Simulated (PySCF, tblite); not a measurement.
**C₂H₁₃NO₃PSi radical, a radical with neighbours: infrared bands and interaction energy**

Wanted: the infrared bands and interaction energy for `[CH2]/N=C\[SiH2]P` with 3 × `O`.

Programs: tblite 0.8.0 and PySCF 2.14.0. All values are calculated, for the isolated system unless a continuum is named. Atoms count from 0, parts from 1.

## 1. The system as given

21 atoms, charge 0, multiplicity 2; geometry: rigid parts in contact. Parts: 1 = atoms 0–11, `[CH2]/N=C\[SiH2]P`, charge 0; 2 = atoms 12–14, `O`, charge 0; 3 = atoms 15–17, `O`, charge 0; 4 = atoms 18–20, `O`, charge 0.

## 2. Docking the parts with GFN2-xTB

Job settings and geometry (Å):

```
{"job": {"kind": "dock", "xc": "GFN2-xTB", "basis": "xTB"}, "charge": 0, "multiplicity": 2, "parts": [{"atoms": "0-11", "charge": 0, "multiplicity": 2}, {"atoms": "12-14", "charge": 0, "multiplicity": 1}, {"atoms": "15-17", "charge": 0, "multiplicity": 1}, {"atoms": "18-20", "charge": 0, "multiplicity": 1}]}
C     -2.597970    -0.165799    -0.228098
N     -1.754581     0.793871    -0.236403
C     -0.514544     0.895539     0.127411
Si     0.738760    -0.507938     0.124174
P      2.680646     0.510106     0.571414
H     -3.484362    -0.075188    -0.833119
H     -2.492493    -1.032067     0.416528
H     -0.194090     1.901206     0.373352
H      0.481002    -1.436961     1.240647
H      0.692030    -1.268166    -1.129994
H      3.446807    -0.622918     0.376101
H      2.921886     0.970377    -0.707669
O      0.576404     1.260704    -2.672143
H      0.769811     2.106276    -2.258842
H     -0.361209     1.096825    -2.544531
O      2.248354    -1.029934    -3.670170
H      1.684846    -0.255060    -3.558173
H      2.722757    -1.155852    -2.845768
O      2.059758     3.251891     1.281706
H      2.917647     3.512635     1.627124
H      1.655037     2.681473     1.940408
```

Level: GFN2-xTB search for minima from random contacts, gas phase.

Command:

```
$ OMP_NUM_THREADS=1 python cluster_run.py task.json out
```

One launch serves the whole session: the jobs run in the order shown.

Log:

```text
step      E/eV     max force
  0    -820.67526    0.115
  1    -820.67638    0.101
  2    -820.68201    0.134
  3    -820.68344    0.122
  4    -820.68709    0.248
  5    -820.69283    0.297
  6    -820.69678    0.258
  7    -820.70066    0.205
  8    -820.70320    0.127
  9    -820.70578    0.150
 10    -820.70922    0.230
 11    -820.71382    0.281
 12    -820.71815    0.221
 13    -820.72099    0.111
 14    -820.72269    0.102
 15    -820.72451    0.148
 16    -820.72728    0.205
 17    -820.73094    0.236
 18    -820.73402    0.173
 19    -820.73739    0.102
 20    -820.73920    0.106
 21    -820.74181    0.128
 22    -820.74408    0.116
 23    -820.74614    0.118
 24    -820.74812    0.129
 25    -820.75039    0.139
 26    -820.75222    0.199
 27    -820.75403    0.129
 28    -820.75516    0.065
 29    -820.75648    0.091
 30    -820.75785    0.127
 31    -820.76008    0.153
 32    -820.76206    0.115
 33    -820.76353    0.094
 34    -820.76458    0.164
 35    -820.76589    0.157
 36    -820.76757    0.124
 37    -820.76900    0.066
 38    -820.76951    0.066
 39    -820.77031    0.098
 40    -820.77116    0.109
 41    -820.77211    0.081
 42    -820.77283    0.076
 43    -820.77348    0.104
 44    -820.77432    0.101
 45    -820.77583    0.134
 46    -820.77737    0.134
 47    -820.77882    0.098
 48    -820.78019    0.143
 49    -820.78187    0.138
 50    -820.78054    0.525
 51    -820.78506    0.105
 52    -820.78663    0.088
 53    -820.78949    0.309
 54    -820.79093    0.114
 55    -820.79279    0.097
 56    -820.79677    0.493
 57    -820.79958    0.282
 58    -820.80230    0.070
 59    -820.80286    0.361
 60    -820.80454    0.093
 61    -820.80593    0.060
 62    -820.80933    0.063
 63    -820.81074    0.103
 64    -820.81181    0.083
 65    -820.81300    0.088
 66    -820.81483    0.117
 67    -820.81637    0.174
 68    -820.81847    0.156
 69    -820.82019    0.094
 70    -820.82142    0.173
 71    -820.82254    0.094
 72    -820.82380    0.087
 73    -820.82552    0.087
 74    -820.82793    0.129
 75    -820.83045    0.152
 76    -820.83259    0.217
 77    -820.83533    0.143
 78    -820.83805    0.196
 79    -820.84131    0.225
 80    -820.84320    0.139
 81    -820.84453    0.151
 82    -820.84570    0.080
 83    -820.84682    0.186
 84    -820.84825    0.146
 85    -820.84972    0.119
 86    -820.85247    0.119
 87    -820.85387    0.075
 88    -820.85499    0.114
 89    -820.85598    0.065
 90    -820.85715    0.069
 91    -820.85873    0.087
 92    -820.86008    0.087
 93    -820.86123    0.087
 94    -820.86220    0.088
 95    -820.86322    0.087
 96    -820.86439    0.082
 97    -820.86682    0.100
 98    -820.86840    0.104
 99    -820.87061    0.107
100    -820.87219    0.135
101    -820.87353    0.112
102    -820.87510    0.131
103    -820.87777    0.144
104    -820.88598    0.244
105    -820.89632    0.368
106    -820.90995    0.374
107    -820.92212    0.401
108    -820.90927    1.019
109    -820.93087    0.233
110    -820.93230    0.373
111    -820.93594    0.120
112    -820.93827    0.096
113    -820.94230    0.136
114    -820.94415    0.135
115    -820.94613    0.123
116    -820.94936    0.182
117    -820.95269    0.161
118    -820.95542    0.151
119    -820.95794    0.133
120    -820.96025    0.135
121    -820.96292    0.169
122    -820.96468    0.271
123    -820.96117    0.436
124    -820.96907    0.110
125    -820.97042    0.077
126    -820.97300    0.121
127    -820.97550    0.144
128    -820.97834    0.153
129    -820.98055    0.108
130    -820.98190    0.071
131    -820.98310    0.088
132    -820.98497    0.099
133    -820.98716    0.103
134    -820.98910    0.087
135    -820.99043    0.087
136    -820.99135    0.085
137    -820.99229    0.077
138    -820.99378    0.071
139    -820.99488    0.082
140    -820.99625    0.106
141    -820.99747    0.104
142    -820.99902    0.102
143    -821.00106    0.096
144    -821.00292    0.100
145    -821.00418    0.086
146    -821.00502    0.099
147    -821.00595    0.092
148    -821.00737    0.102
149    -821.00858    0.077
150    -821.01011    0.112
151    -821.01142    0.086
152    -821.01286    0.126
153    -821.01443    0.113
154    -821.01596    0.075
155    -821.01702    0.063
156    -821.01786    0.122
157    -821.01868    0.144
158    -821.01984    0.117
159    -821.02146    0.094
160    -821.02229    0.077
161    -821.02322    0.086
162    -821.02405    0.084
163    -821.02500    0.076
164    -821.02618    0.068
165    -821.02706    0.063
166    -821.02734    0.087
167    -821.02784    0.050
168    -821.02821    0.073
169    -821.02892    0.070
170    -821.02928    0.047
171    -821.02970    0.047
172    -821.03007    0.052
173    -821.03044    0.048
174    -821.03074    0.037
175    -821.03109    0.037
176    -821.03152    0.046
177    -821.03204    0.062
178    -821.03256    0.064
179    -821.03305    0.071
180    -821.03366    0.050
181    -821.03448    0.065
182    -821.03541    0.069
183    -821.03633    0.070
184    -821.03720    0.070
185    -821.03842    0.078
186    -821.03946    0.081
187    -821.04056    0.089
188    -821.04129    0.078
189    -821.04193    0.072
190    -821.04269    0.078
191    -821.04383    0.094
192    -821.04549    0.085
193    -821.04751    0.113
194    -821.04935    0.172
195    -821.05062    0.275
196    -821.05431    0.166
197    -821.05752    0.140
198    -821.06123    0.198
199    -821.06696    0.188
200    -821.07169    0.228
201    -821.07169    0.228
202    -821.10230    0.235
203    -821.13007    0.401
204    -821.14958    0.491
205    -821.16759    0.351
206    -821.17673    0.247
207    -821.18458    0.315
208    -821.18795    0.257
209    -821.18624    0.621
210    -821.19227    0.238
211    -821.16199    1.410
212    -821.18662    0.297
213    -821.19479    0.244
214    -821.19499    0.210
215    -821.19606    0.236
216    -821.19716    0.126
217    -821.19846    0.171
218    -821.19865    0.121
219    -821.19965    0.174
220    -821.20020    0.053
221    -821.20079    0.052
222    -821.20139    0.133
223    -821.20168    0.067
224    -821.20193    0.086
225    -821.20228    0.062
226    -821.20243    0.112
227    -821.20267    0.088
228    -821.20287    0.090
229    -821.20325    0.028
230    -821.20341    0.048
231    -821.20359    0.029
232    -821.20370    0.029
233    -821.20381    0.048
234    -821.20390    0.045
235    -821.20402    0.039
236    -821.20410    0.042
237    -821.20415    0.023
238    -821.20419    0.011

distinct minima (kcal/mol above the one taken): 0.00 1.80
by PBE0-D3(BJ)/def2-SVP single points: 0.00 1.55
binding energy -24.412 kcal/mol
```

Run time: 73 s. Hardware: 1 thread of Arm Neoverse V2, shared host.

The steps of the relaxation:

```tsv
step	energy from step 0 (eV)	largest force (eV/Å)
0	0.0000	0.1152
9	-0.0305	0.1503
18	-0.0588	0.1733
27	-0.0788	0.1288
36	-0.0923	0.1237
45	-0.1006	0.1341
54	-0.1157	0.1141
63	-0.1355	0.1029
72	-0.1485	0.0865
81	-0.1693	0.1508
90	-0.1819	0.0687
99	-0.1954	0.1063
108	-0.2340	1.0191
117	-0.2774	0.1610
126	-0.2977	0.1207
135	-0.3152	0.0872
144	-0.3277	0.1004
153	-0.3392	0.1134
162	-0.3488	0.0844
171	-0.3544	0.0473
180	-0.3584	0.0500
189	-0.3667	0.0723
198	-0.3860	0.1977
207	-0.5093	0.3155
216	-0.5219	0.1268
225	-0.5270	0.0619
234	-0.5286	0.0447
238	-0.5289	0.0121
```

Distances of close pairs at the start and the end, largest changes first:

```tsv
bond	before (Å)	after (Å)	change (Å)
O15–H16	0.965	0.985	+0.020
O12–H13	0.961	0.976	+0.015
O18–H20	0.961	0.970	+0.009
P4–H10	1.382	1.391	+0.009
Si3–H8	1.475	1.479	+0.004
Si3–H9	1.467	1.464	-0.003
P4–H11	1.381	1.378	-0.003
C0–N1	1.278	1.280	+0.002
```

Contacts between the parts in the structure taken on (a selection, picked against the atoms' radii; other short pairs can be missing):

```tsv
atoms	distance (Å)	kind (by distance and angle)	angle (°)
H16···O12	1.71	hydrogen bond	172
H13···O18	1.81	hydrogen bond	157
P4···O15	2.58	pnictogen bond	164
Si3···O15	2.90	tetrel bond	168
H20···P4	2.38	hydrogen bond	171
H14···N1	2.36	hydrogen bond	142
```

Minima and a leading contact of each: 0.00 kcal/mol, H16···O12 1.71 Å (hydrogen bond); 1.80 kcal/mol, H16···O12 1.75 Å (hydrogen bond).

## 3. Infrared spectrum: GFN2-xTB

Job settings and geometry (Å):

```
{"job": {"kind": "ir", "xc": "GFN2-xTB", "basis": "xTB"}, "charge": 0, "multiplicity": 2, "parts": [{"atoms": "0-11", "charge": 0, "multiplicity": 2}, {"atoms": "12-14", "charge": 0, "multiplicity": 1}, {"atoms": "15-17", "charge": 0, "multiplicity": 1}, {"atoms": "18-20", "charge": 0, "multiplicity": 1}]}
C     -2.416930    -0.144023    -0.369519
N     -1.461784     0.679616    -0.152880
C     -0.272728     0.548352     0.346917
Si     0.760737    -1.022518     0.295866
P      2.873203    -0.316282     0.094286
H     -3.202142     0.152734    -1.044581
H     -2.508535    -1.093145     0.147678
H      0.147224     1.457477     0.762163
H      0.578637    -1.781269     1.551858
H      0.332768    -1.887020    -0.805322
H      3.346791    -0.969166     1.227114
H      3.284271    -1.346140    -0.723004
O      0.190520     2.462612    -2.192734
H      0.790683     2.863064    -1.535726
H     -0.607946     2.226696    -1.710473
O      1.702367     0.240661    -2.138008
H      1.128681     1.034005    -2.245114
H      2.073510     0.042204    -2.998433
O      2.137520     2.916786    -0.323579
H      2.954123     3.395307    -0.477589
H      2.369180     1.974847    -0.312264
```

Method: GFN2-xTB harmonic vibrations, gas phase.

Log:

```text
mode    cm-1     km/mol
  1      27.9      0.70
  2      40.5      4.24
  3      45.4      4.50
  4      60.9      1.51
  5      76.7      4.34
  6     101.8      3.53
  7     112.8      3.09
  8     129.6     17.83
  9     147.2     60.92
 10     159.1     26.32
 11     170.4     22.93
 12     188.8     10.20
 13     242.0     46.21
 14     273.2      1.81
 15     287.5     71.28
 16     296.8      6.22
 17     313.3      0.33
 18     365.6    173.15
 19     402.4    100.42
 20     405.2     12.38
 21     447.6      4.26
 22     461.8    130.85
 23     471.9    161.39
 24     497.6     14.28
 25     548.5     14.65
 26     569.0      5.49
 27     660.1    402.79
 28     680.2    287.11
 29     696.4    183.39
 30     717.3     13.81
 31     744.0     19.58
 32     752.8     39.31
 33     785.5     23.17
 34     799.0    162.19
 35     820.6    163.01
 36    1083.7     15.43
 37    1173.3     32.44
 38    1178.3      5.44
 39    1303.1     37.21
 40    1431.8      8.14
 41    1506.4     80.57
 42    1516.2     70.98
 43    1545.0    253.92
 44    1628.5    147.48
 45    2104.7    258.83
 46    2237.2    171.17
 47    2285.1    177.05
 48    2409.0    172.01
 49    2983.1     37.02
 50    3009.5     11.51
 51    3098.0     10.23
 52    3124.6    703.41
 53    3336.7    366.41
 54    3424.4    240.72
 55    3592.4     38.77
 56    3652.3     14.33
 57    3656.6     15.90
```

Run time: 1.3 s. Hardware: 1 thread of Arm Neoverse V2, shared host.

The strongest bands and the atoms that carry them:

```tsv
cm⁻¹	km/mol	atoms
660	402.8	H8 26 %, H11 21 %, H9 11 %, Si3 11 %
680	287.1	H13 28 %, H16 20 %, H11 16 %
1545	253.9	H13 39 %, H14 31 %
2105	258.8	H8 96 %
3125	703.4	H16 91 %
3337	366.4	H13 88 %
```

Strongest bands of the parts alone (cm⁻¹, km/mol): part 1: 636 (315), 800 (205), 2155 (286); part 2: 1540 (133), 3643 (7), 3651 (16); part 3: 1540 (133), 3643 (7), 3651 (16); part 4: 1540 (133), 3643 (7), 3651 (16).

On forming the cluster at 298.15 K and 1 atm (harmonic, kcal/mol): zero-point energy +5.97, all enthalpy terms beyond the electronic energy +4.38, −TΔS +28.75.

[end of part 1 of 4]
